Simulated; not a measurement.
This script for a geometry optimisation of CH8OSi2, SMILES C[SiH2]O[SiH3] with the Python package of the program (0.2.0) holds a mistake.

`ch8osi2_opt.py`
```python
import warnings

import dft as az
import numpy as np


def main() -> None:
    warnings.simplefilter("ignore", az.DeckWarning)

    ch8osi2 = (
        az.Crystal.molecule()
        .atom("C", [0.5812, 1.9788, -0.7804])
        .atom("Si", [0.7573, 0.3383, -0.0658])
        .atom("O", [-0.6959, -0.4801, 0.11])
        .atom("Si", [-1.1167, -1.9368, 0.6749])
        .atom("H", [0.0705, 1.9597, -1.7991])
        .atom("H", [1.4915, 2.5547, -0.9044])
        .atom("H", [-0.081, 2.6467, -0.1543])
        .atom("H", [1.4564, 0.4765, 1.2527])
        .atom("H", [1.6603, -0.4403, -0.8946])
        .atom("H", [-2.664, -2.0191, 0.5722])
        .atom("H", [-0.8267, -2.1064, 2.1258])
        .atom("H", [-0.5558, -3.0273, -0.1029])
    )

    setup = (
        ch8osi2.calculation()
        .basis(gaussian="def2-SVP")
        .functional("pbe0")
    )
    symbols = [site.symbol for site in ch8osi2.cartesian_sites]
    start = np.array([site.position_ang for site in ch8osi2.cartesian_sites], dtype=float)
    r = setup.relax(force_tolerance=0.01, max_steps=30).report
    end = np.array(r["positions_ang"])

    print("reference energy %16.6f eV" % r["reference_energy_ev"])
    print("total energy     %16.6f eV" % r["free_energy_ev"])
    print("occupied (up, down):", r["n_occupied"], " virtual:", r["n_virtual"], " frozen:", r["n_frozen"])

    print("bond        before    after (A)")
    for i, j in [(0, 1), (0, 4), (0, 5), (0, 6), (1, 2), (1, 7), (1, 8), (2, 3), (3, 9), (3, 10), (3, 11)]:
        d0, d1 = (np.linalg.norm(xyz[i] - xyz[j]) for xyz in (start, end))
        print(f"{symbols[i]}{i}-{symbols[j]}{j}".ljust(10), f"{d0:8.4f} {d1:8.4f}")
    for i, j, k in [(1, 0, 4), (1, 0, 5), (1, 0, 6), (4, 0, 5), (4, 0, 6), (5, 0, 6), (0, 1, 2), (0, 1, 7)]:
        u, v = end[i] - end[j], end[k] - end[j]
        print(f"angle {symbols[i]}{i}-{symbols[j]}{j}-{symbols[k]}{k}: {np.degrees(np.arccos(np.clip(u @ v / np.linalg.norm(u) / np.linalg.norm(v), -1, 1))):.2f} deg")
    with open("ch8osi2_opt.xyz", "w") as handle:
        handle.write(f"{len(symbols)}\nrelaxed CH8OSi2\n")
        handle.writelines(f"{s:2s} {x:11.6f} {y:11.6f} {z:11.6f}\n" for s, (x, y, z) in zip(symbols, end))


if __name__ == "__main__":
    main()
```

```console
$ python ch8osi2_opt.py
Traceback (most recent call last):
  File "ch8osi2_opt.py", line 53, in <module>
    main()
    ~~~~^^
  File "ch8osi2_opt.py", line 33, in main
    r = setup.relax(force_tolerance=0.01, max_steps=30).report
        ^^^^^^^^^^^^^^^^^^^^^^^^^^^^^^^^^^^^^^^^^^^^^^^^^^^^^^
AttributeError: 'Calculation' object has no attribute 'report'
```

Why does it end like this?

The fault: the calculation is never run. The cap on steps that the faulty run carried goes too. The correction:

```diff
--- before
+++ after
@@ -32,3 +32,3 @@
     start = np.array([site.position_ang for site in ch8osi2.cartesian_sites], dtype=float)
-    r = setup.relax(force_tolerance=0.01, max_steps=30).report
+    r = setup.relax(force_tolerance=0.01).run(threads=1).report
     end = np.array(r["positions_ang"])
```

After the fix:

```console
$ python ch8osi2_opt.py
reference energy    -18954.106020 eV
total energy        -18954.106020 eV
occupied (up, down): [25, 25]  virtual: [79, 79]  frozen: 0
bond        before    after (A)
C0-Si1       1.7980   1.8645
C0-H4        1.1397   1.1007
C0-H5        1.0843   1.1017
C0-H6        1.1299   1.1007
Si1-O2       1.6770   1.6631
Si1-H7       1.4988   1.4969
Si1-H8       1.4521   1.4968
O2-Si3       1.6181   1.6544
Si3-H9       1.5529   1.4905
Si3-H10      1.4893   1.4952
Si3-H11      1.4522   1.4952
angle Si1-C0-H4: 110.94 deg
angle Si1-C0-H5: 110.24 deg
angle Si1-C0-H6: 110.92 deg
angle H4-C0-H5: 108.20 deg
angle H4-C0-H6: 108.25 deg
angle H5-C0-H6: 108.20 deg
angle C0-Si1-O2: 109.12 deg
angle C0-Si1-H7: 110.55 deg
```

It writes `ch8osi2_opt.xyz`:
```text
12
relaxed CH8OSi2
C     0.489175    2.002054   -0.790829
Si    0.904547    0.344001   -0.046100
O    -0.497875   -0.524364    0.166336
Si   -1.194756   -1.932440    0.684614
H    -0.004746    1.882088   -1.767120
H     1.406598    2.593501   -0.939760
H    -0.183730    2.571538   -0.131760
H     1.580796    0.517203    1.278005
H     1.824808   -0.420484   -0.945654
H    -2.667727   -1.836252    0.477873
H    -0.915232   -2.154476    2.136540
H    -0.664759   -3.097670   -0.088045
```

Total energies depend on the basis set; only differences at equal settings carry meaning. The end point is the stationary point reached from this start; no frequency run checks that it is a minimum, and the basis set is modest. Wall time of the script: 32 s on 1 thread of Arm Neoverse V2 (shared host), peak memory 0.29 GiB.

(Lines on the test bed's own set-up are left out of the output.)
